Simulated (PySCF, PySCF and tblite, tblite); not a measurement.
# C₆H₆F₂N₂: telling isomers apart by computed NMR, part 2 of 3

PySCF and tblite. Atoms count from 0.

## 8. Single-point energy, isomer B, conformer 1: B3LYP/def2-SVP in methanol

The job: settings as JSON, then the geometry in Å.

```
{"job": {"xc": "B3LYP", "basis": "def2-SVP", "solvent": "methanol", "kind": "sp"}, "charge": 0, "multiplicity": 1}
C      2.832552     0.068533    -0.304142
C      1.350990     0.032138    -0.145387
C      0.735887    -0.044773     1.109600
N     -0.575319    -0.075931     1.243789
C     -1.302409    -0.031613     0.131940
C     -2.797119    -0.067702     0.304826
F     -3.335222    -1.127059    -0.351215
F     -3.373697     1.035052    -0.237100
C     -0.703364     0.043766    -1.119955
N      0.612346     0.075016    -1.247463
H      3.278788    -0.828120     0.122492
H      3.082470     0.130352    -1.359056
H      3.245808     0.929876     0.217734
H      1.310235    -0.081556     2.025116
H     -3.086269    -0.128761     1.363727
H     -1.283276     0.079726    -2.031519
```

The program printed:

```text
coarse grid: 14536 points
cycle   1  E = -540.8430243339  dE =  1.647e+00  |g| = 7.688e-01  |ddm| = 4.618e+00
cycle   2  E = -540.7294952320  dE =  1.135e-01  |g| = 1.132e+00  |ddm| = 1.711e+00
cycle   3  E = -540.9484854026  dE = -2.190e-01  |g| = 8.270e-02  |ddm| = 1.025e+00
cycle   4  E = -540.9495639125  dE = -1.079e-03  |g| = 4.707e-02  |ddm| = 1.179e-01
cycle   5  E = -540.9500822493  dE = -5.183e-04  |g| = 1.271e-02  |ddm| = 5.497e-02
cycle   6  E = -540.9501182521  dE = -3.600e-05  |g| = 4.363e-03  |ddm| = 1.655e-02
cycle   7  E = -540.9501226248  dE = -4.373e-06  |g| = 1.125e-03  |ddm| = 4.985e-03
final grid: 144672 points
cycle   8  E = -541.0320977930  dE = -4.886e-05  |g| = 5.902e-03  |ddm| = 4.074e-02
cycle   9  E = -541.0320933604  dE =  4.433e-06  |g| = 7.902e-03  |ddm| = 1.236e-02
cycle  10  E = -541.0321048973  dE = -1.154e-05  |g| = 8.395e-04  |ddm| = 6.935e-03
cycle  11  E = -541.0321050440  dE = -1.467e-07  |g| = 2.658e-04  |ddm| = 9.927e-04
cycle  12  E = -541.0321050573  dE = -1.330e-08  |g| = 1.258e-04  |ddm| = 3.485e-04
cycle  13  E = -541.0321050607  dE = -3.412e-09  |g| = 2.083e-05  |ddm| = 1.326e-04
cycle  14  E = -541.0321050608  dE = -9.436e-11  |g| = 7.480e-06  |ddm| = 2.793e-05
converged SCF energy = -541.0321050608
```

Run time: 11 s. Hardware: 1 thread of Arm Neoverse V1, shared host.

Key values: HOMO -7.08 eV, LUMO -1.55 eV; dipole 3.37 D.

## 9. Averages, isomer B: properties at wB97X-D/pcSseg-1 in methanol

The job: settings as JSON, then the geometry in Å.

```
{"job": {"study": "conf", "smiles": "Cc1cnc(C(F)F)cn1", "search": {"seed": 9514, "n_embed": 60, "ff_keep": 14, "window": 2.5, "nmax": 4, "temps": [250, 298.15, 350], "t_ref": 298.15, "order": 0.002}, "level": {"nmr": {"xc": "wB97X-D", "basis": "pcSseg-1", "solvent": "methanol"}, "sp": {"xc": "B3LYP", "basis": "def2-SVP", "solvent": "methanol"}}, "kind": "conf"}, "charge": 0, "multiplicity": 1}
C      2.832552     0.068533    -0.304142
C      1.350990     0.032138    -0.145387
C      0.735887    -0.044773     1.109600
N     -0.575319    -0.075931     1.243789
C     -1.302409    -0.031613     0.131940
C     -2.797119    -0.067702     0.304826
F     -3.335222    -1.127059    -0.351215
F     -3.373697     1.035052    -0.237100
C     -0.703364     0.043766    -1.119955
N      0.612346     0.075016    -1.247463
H      3.278788    -0.828120     0.122492
H      3.082470     0.130352    -1.359056
H      3.245808     0.929876     0.217734
H      1.310235    -0.081556     2.025116
H     -3.086269    -0.128761     1.363727
H     -1.283276     0.079726    -2.031519
```

The program printed:

```text
conformer  sym    E(xTB)   E(DFT)   G(298.15 K)  weight  dipole/D
    1     Cs      0.000    0.000    0.000   1.0000    3.372

mean shielding (ppm) by class
class atoms           250 K   298.15 K      350 K
  0 C  0            161.895    161.895    161.895
  1 C  1             21.203     21.203     21.203
  2 C  2             35.655     35.655     35.655
  3 N  3            -97.306    -97.306    -97.306
  4 C  4             33.586     33.586     33.586
  5 C  5             62.705     62.705     62.705
  6 F  6,7          304.471    304.471    304.471
  7 C  8             35.429     35.429     35.429
  8 N  9           -101.365   -101.365   -101.365
  9 H  10,11,12      28.843     28.843     28.843
 10 H  13            22.805     22.805     22.805
 11 H  14            24.535     24.535     24.535
 12 H  15            22.392     22.392     22.392
```

The search (ETKDG and KDG, MMFF94s, GFN2-xTB) embedded 60 structures, kept 1 distinct ones after the force field and 1 after xTB; 1 was carried on (window 2.5 kcal/mol at the search's own energies). Energies: B3LYP/def2-SVP in methanol with D3(BJ).

Conformer by conformer (298 K):

```
no.  group  mirror pair  ΔE xTB  ΔE DFT    ΔG  weight (%)  μ (D)  N3–C4–C5–F6 (°)     A, B, C (GHz)
  1     Cs           no    0.00    0.00  0.00       100.0   3.37             -121  3.69, 0.75, 0.70
```

Energies in kcal/mol. ΔG holds xTB vibrations and rotation, symmetry numbers and mirror pairs.

Shifts against references run at the same level (¹H TMS 31.81, ¹³C TMS 188.0 ppm of shielding), by class of atoms, at 298 K:

```
        atoms                                               environment     average
           C1       substituted aromatic carbon next to a ring nitrogen       166.8
           C4       substituted aromatic carbon next to a ring nitrogen       154.4
           C8                       aromatic CH next to a ring nitrogen       152.6
           C2                       aromatic CH next to a ring nitrogen       152.3
           C5                 sp3 CH bonded to 2 F, on an aromatic ring       125.3
           C0                         methyl carbon on an aromatic ring        26.1
          H15        hydrogen on an aromatic CH next to a ring nitrogen        9.41
          H13        hydrogen on an aromatic CH next to a ring nitrogen        9.00
          H14  hydrogen on an sp3 CH bonded to 2 F, on an aromatic ring        7.27
H10, H11, H12           hydrogen on a methyl carbon on an aromatic ring        2.96
           N9                               pyridine-type ring nitrogen  -101.4 (σ)
           N3                               pyridine-type ring nitrogen   -97.3 (σ)
       F6, F7                                   fluorine of a CF2 group   304.5 (σ)
```

Effective distances for nuclear Overhauser effects, ⟨r⁻⁶⟩^(−1/6) over all pairs of two classes (Å): H10···H13 2.99; H14···H15 3.85.

## 10. GFN2-xTB relaxation, isomer C, conformer 1

The job: settings as JSON, then the geometry in Å.

```
{"job": {"xc": "GFN2-xTB", "basis": "xTB", "kind": "relax"}, "charge": 0, "multiplicity": 1}
C     -1.495200     1.218500    -0.454500
C     -0.147800     0.631000    -0.257100
N      0.923700     1.411300    -0.580100
C      2.142000     0.892300    -0.408500
C      2.326900    -0.389300     0.108300
N      1.288100    -1.187400     0.438100
C      0.042000    -0.661100     0.257100
C     -1.132200    -1.523300     0.633800
F     -1.965300    -1.778400    -0.422900
F     -1.930200    -0.974400     1.601000
H     -2.083700     0.622900    -1.167800
H     -1.428100     2.233000    -0.856400
H     -2.049400     1.285500     0.505400
H      2.984100     1.517300    -0.672400
H      3.316200    -0.793400     0.245600
H     -0.798700    -2.495300     1.018700
```

The program printed:

```text
step      E/eV     max force
  0    -849.05455    1.691
  1    -849.14380    0.533
  2    -849.16285    0.322
  3    -849.18526    0.296
  4    -849.19119    0.203
  5    -849.19772    0.153
  6    -849.20040    0.104
  7    -849.20180    0.082
  8    -849.20254    0.060
  9    -849.20324    0.062
 10    -849.20369    0.048
 11    -849.20398    0.050
 12    -849.20423    0.047
 13    -849.20452    0.050
 14    -849.20482    0.050
 15    -849.20509    0.047
 16    -849.20531    0.036
 17    -849.20531    0.036
 18    -849.20541    0.031
 19    -849.20563    0.020
 20    -849.20568    0.023
 21    -849.20579    0.024
 22    -849.20584    0.016
 23    -849.20588    0.015
 24    -849.20592    0.017
 25    -849.20596    0.018
 26    -849.20599    0.017
 27    -849.20603    0.016
 28    -849.20608    0.015
 29    -849.20612    0.014
 30    -849.20614    0.011
 31    -849.20615    0.008
 32    -849.20616    0.008
 33    -849.20617    0.007
 34    -849.20618    0.004
 35    -849.20618    0.003
```

Gain 0.152 eV; displacement 0.04 Å root mean square.

## 11. Shieldings, isomer C, conformer 1: wB97X-D/pcSseg-1 in methanol

The job: settings as JSON, then the geometry in Å.

```
{"job": {"xc": "wB97X-D", "basis": "pcSseg-1", "solvent": "methanol", "kind": "nmr", "pop": false}, "charge": 0, "multiplicity": 1}
C     -1.499702     1.251622    -0.465432
C     -0.153919     0.651374    -0.256458
N      0.904060     1.389907    -0.574902
C      2.109449     0.878811    -0.398009
C      2.287794    -0.401754     0.109214
N      1.247472    -1.152889     0.432022
C      0.038848    -0.640327     0.254279
C     -1.100964    -1.548225     0.640631
F     -1.922610    -1.788588    -0.413200
F     -1.881509    -0.985096     1.598211
H     -2.080827     0.643995    -1.157328
H     -1.385792     2.253973    -0.867321
H     -2.044305     1.294839     0.476471
H      2.941454     1.513222    -0.670222
H      3.262857    -0.840078     0.262704
H     -0.729905    -2.511842     1.017930
```

The program printed:

```text
coarse grid: 14536 points
cycle   1  E = -541.0100252341  dE =  2.111e+00  |g| = 8.016e-01  |ddm| = 3.828e+00
cycle   2  E = -541.0090532477  dE =  9.720e-04  |g| = 8.987e-01  |ddm| = 1.034e+00
cycle   3  E = -541.1328600890  dE = -1.238e-01  |g| = 5.872e-02  |ddm| = 5.127e-01
cycle   4  E = -541.1335585829  dE = -6.985e-04  |g| = 2.598e-02  |ddm| = 8.896e-02
cycle   5  E = -541.1337183908  dE = -1.598e-04  |g| = 7.653e-03  |ddm| = 3.895e-02
cycle   6  E = -541.1337344047  dE = -1.601e-05  |g| = 2.843e-03  |ddm| = 1.111e-02
cycle   7  E = -541.1337367132  dE = -2.309e-06  |g| = 6.553e-04  |ddm| = 4.587e-03
final grid: 144672 points
cycle   8  E = -541.2078757020  dE = -2.055e-04  |g| = 9.043e-03  |ddm| = 5.049e-02
cycle   9  E = -541.2078776718  dE = -1.970e-06  |g| = 9.250e-03  |ddm| = 1.257e-02
cycle  10  E = -541.2078899746  dE = -1.230e-05  |g| = 6.636e-04  |ddm| = 5.040e-03
cycle  11  E = -541.2078900815  dE = -1.070e-07  |g| = 3.418e-04  |ddm| = 1.091e-03
cycle  12  E = -541.2078901132  dE = -3.167e-08  |g| = 5.527e-05  |ddm| = 4.065e-04
cycle  13  E = -541.2078901151  dE = -1.882e-09  |g| = 3.439e-05  |ddm| = 1.356e-04
cycle  14  E = -541.2078901156  dE = -5.300e-10  |g| = 9.019e-06  |ddm| = 6.346e-05
converged SCF energy = -541.2078901156

GIAO shielding tensors (ppm)
atom      isotropic    diamagn.    paramagn.     s11        s22        s33       span
  0 C      163.005     247.912     -84.907    143.624    158.357    187.033     43.409
  1 C       23.763     258.893    -235.130    -70.462    -11.219    152.969    223.432
  2 N     -105.174     332.595    -437.768   -402.864   -194.466    281.809    684.674
  3 C       32.399     254.086    -221.687    -77.722     24.708    150.210    227.932
  4 C       38.320     254.357    -216.037    -68.755     31.422    152.295    221.050
  5 N     -100.514     332.506    -433.020   -405.362   -191.364    295.183    700.545
  6 C       33.765     263.582    -229.817    -67.166     27.174    141.287    208.454
  7 C       60.784     236.521    -175.738     53.495     61.559     67.298     13.802
  8 F      314.259     474.540    -160.281    208.665    337.613    396.499    187.834
  9 F      314.347     474.541    -160.195    208.804    337.560    396.677    187.873
 10 H       28.451      29.203      -0.752     23.323     29.263     32.769      9.447
 11 H       28.965      28.730       0.235     24.054     27.546     35.296     11.243
 12 H       28.452      29.208      -0.756     23.318     29.267     32.771      9.454
 13 H       22.737      29.550      -6.813     19.255     22.956     26.001      6.746
 14 H       22.936      29.711      -6.775     19.442     23.307     26.059      6.618
 15 H       24.480      27.031      -2.551     22.089     22.697     28.653      6.565
```

It took 38 s on 1 thread of Arm Neoverse V1, shared host.

In short: HOMO -9.49 eV, LUMO 0.13 eV; dipole 2.19 D.

## 12. Single-point energy, isomer C, conformer 1: B3LYP/def2-SVP in methanol

The job, as its differences from that of step 11:

```diff
@@ -1,2 +1,2 @@
-{"job": {"xc": "wB97X-D", "basis": "pcSseg-1", "solvent": "methanol", "kind": "nmr", "pop": false}, "charge": 0, "multiplicity": 1}
+{"job": {"xc": "B3LYP", "basis": "def2-SVP", "solvent": "methanol", "kind": "sp"}, "charge": 0, "multiplicity": 1}
 C     -1.499702     1.251622    -0.465432
```

The program printed:

```text
coarse grid: 14536 points
cycle   1  E = -540.8434862131  dE =  1.653e+00  |g| = 7.636e-01  |ddm| = 4.692e+00
cycle   2  E = -540.7268067789  dE =  1.167e-01  |g| = 1.133e+00  |ddm| = 1.694e+00
cycle   3  E = -540.9477543391  dE = -2.209e-01  |g| = 9.189e-02  |ddm| = 1.017e+00
cycle   4  E = -540.9491850734  dE = -1.431e-03  |g| = 5.021e-02  |ddm| = 1.350e-01
cycle   5  E = -540.9497968314  dE = -6.118e-04  |g| = 1.336e-02  |ddm| = 6.047e-02
cycle   6  E = -540.9498369728  dE = -4.014e-05  |g| = 4.045e-03  |ddm| = 1.582e-02
cycle   7  E = -540.9498405766  dE = -3.604e-06  |g| = 1.048e-03  |ddm| = 4.402e-03
final grid: 144672 points
cycle   8  E = -541.0318473545  dE = -4.482e-05  |g| = 6.623e-03  |ddm| = 3.493e-02
cycle   9  E = -541.0318414019  dE =  5.953e-06  |g| = 8.984e-03  |ddm| = 1.369e-02
cycle  10  E = -541.0318561323  dE = -1.473e-05  |g| = 8.821e-04  |ddm| = 7.793e-03
cycle  11  E = -541.0318562982  dE = -1.659e-07  |g| = 2.654e-04  |ddm| = 1.012e-03
cycle  12  E = -541.0318563115  dE = -1.334e-08  |g| = 1.256e-04  |ddm| = 3.489e-04
cycle  13  E = -541.0318563150  dE = -3.457e-09  |g| = 2.142e-05  |ddm| = 1.404e-04
cycle  14  E = -541.0318563151  dE = -9.413e-11  |g| = 8.812e-06  |ddm| = 3.029e-05
converged SCF energy = -541.0318563151
```

Wall time 12 s (1 thread of Arm Neoverse V1, shared host).

This run: HOMO -7.09 eV, LUMO -1.61 eV; dipole 1.97 D.

## 13. Boltzmann average, isomer C: properties at wB97X-D/pcSseg-1 in methanol

The job: settings as JSON, then the geometry in Å.

```
{"job": {"study": "conf", "smiles": "Cc1nccnc1C(F)F", "search": {"seed": 9514, "n_embed": 60, "ff_keep": 14, "window": 2.5, "nmax": 4, "temps": [250, 298.15, 350], "t_ref": 298.15, "order": 0.002}, "level": {"nmr": {"xc": "wB97X-D", "basis": "pcSseg-1", "solvent": "methanol"}, "sp": {"xc": "B3LYP", "basis": "def2-SVP", "solvent": "methanol"}}, "kind": "conf"}, "charge": 0, "multiplicity": 1}
C     -1.499702     1.251622    -0.465432
C     -0.153919     0.651374    -0.256458
N      0.904060     1.389907    -0.574902
C      2.109449     0.878811    -0.398009
C      2.287794    -0.401754     0.109214
N      1.247472    -1.152889     0.432022
C      0.038848    -0.640327     0.254279
C     -1.100964    -1.548225     0.640631
F     -1.922610    -1.788588    -0.413200
F     -1.881509    -0.985096     1.598211
H     -2.080827     0.643995    -1.157328
H     -1.385792     2.253973    -0.867321
H     -2.044305     1.294839     0.476471
H      2.941454     1.513222    -0.670222
H      3.262857    -0.840078     0.262704
H     -0.729905    -2.511842     1.017930
```

The program printed:

```text
conformer  sym    E(xTB)   E(DFT)   G(298.15 K)  weight  dipole/D
    1     Cs      0.000    0.000    0.000   1.0000    1.970

mean shielding (ppm) by class
class atoms           250 K   298.15 K      350 K
  0 C  0            163.005    163.005    163.005
  1 C  1             23.763     23.763     23.763
  2 N  2           -105.174   -105.174   -105.174
  3 C  3             32.399     32.399     32.399
  4 C  4              38.32      38.32      38.32
  5 N  5           -100.514   -100.514   -100.514
  6 C  6             33.765     33.765     33.765
  7 C  7             60.784     60.784     60.784
  8 F  8,9          314.303    314.303    314.303
  9 H  10,11,12      28.623     28.623     28.623
 10 H  13            22.737     22.737     22.737
 11 H  14            22.936     22.936     22.936
 12 H  15             24.48      24.48      24.48
```

The search (ETKDG and KDG, MMFF94s, GFN2-xTB) embedded 60 structures, kept 2 distinct ones after the force field and 2 after xTB; 1 was carried on (window 2.5 kcal/mol at the search's own energies). Energies: B3LYP/def2-SVP in methanol with D3(BJ).

The conformers at 298 K:

```
no.  group  mirror pair  ΔE xTB  ΔE DFT    ΔG  weight (%)  μ (D)  N5–C6–C7–F8 (°)     A, B, C (GHz)
  1     Cs           no    0.00    0.00  0.00       100.0   1.97             -121  2.40, 1.10, 0.87
```

Energies in kcal/mol. ΔG holds xTB vibrations and rotation, symmetry numbers and mirror pairs.

Shifts against references run at the same level (¹H TMS 31.81, ¹³C TMS 188.0 ppm of shielding), by class of atoms, at 298 K:

```
        atoms                                               environment     average
           C1       substituted aromatic carbon next to a ring nitrogen       164.2
           C3                       aromatic CH next to a ring nitrogen       155.6
           C6       substituted aromatic carbon next to a ring nitrogen       154.2
           C4                       aromatic CH next to a ring nitrogen       149.7
           C7                 sp3 CH bonded to 2 F, on an aromatic ring       127.2
           C0                         methyl carbon on an aromatic ring        25.0
          H13        hydrogen on an aromatic CH next to a ring nitrogen        9.07
          H14        hydrogen on an aromatic CH next to a ring nitrogen        8.87
          H15  hydrogen on an sp3 CH bonded to 2 F, on an aromatic ring        7.33
H10, H11, H12           hydrogen on a methyl carbon on an aromatic ring        3.18
           N2                               pyridine-type ring nitrogen  -105.2 (σ)
           N5                               pyridine-type ring nitrogen  -100.5 (σ)
       F8, F9                                   fluorine of a CF2 group   314.3 (σ)
```

Effective distances for nuclear Overhauser effects, ⟨r⁻⁶⟩^(−1/6) over all pairs of two classes (Å): H13···H14 2.55.

[end of part 2 of 3]
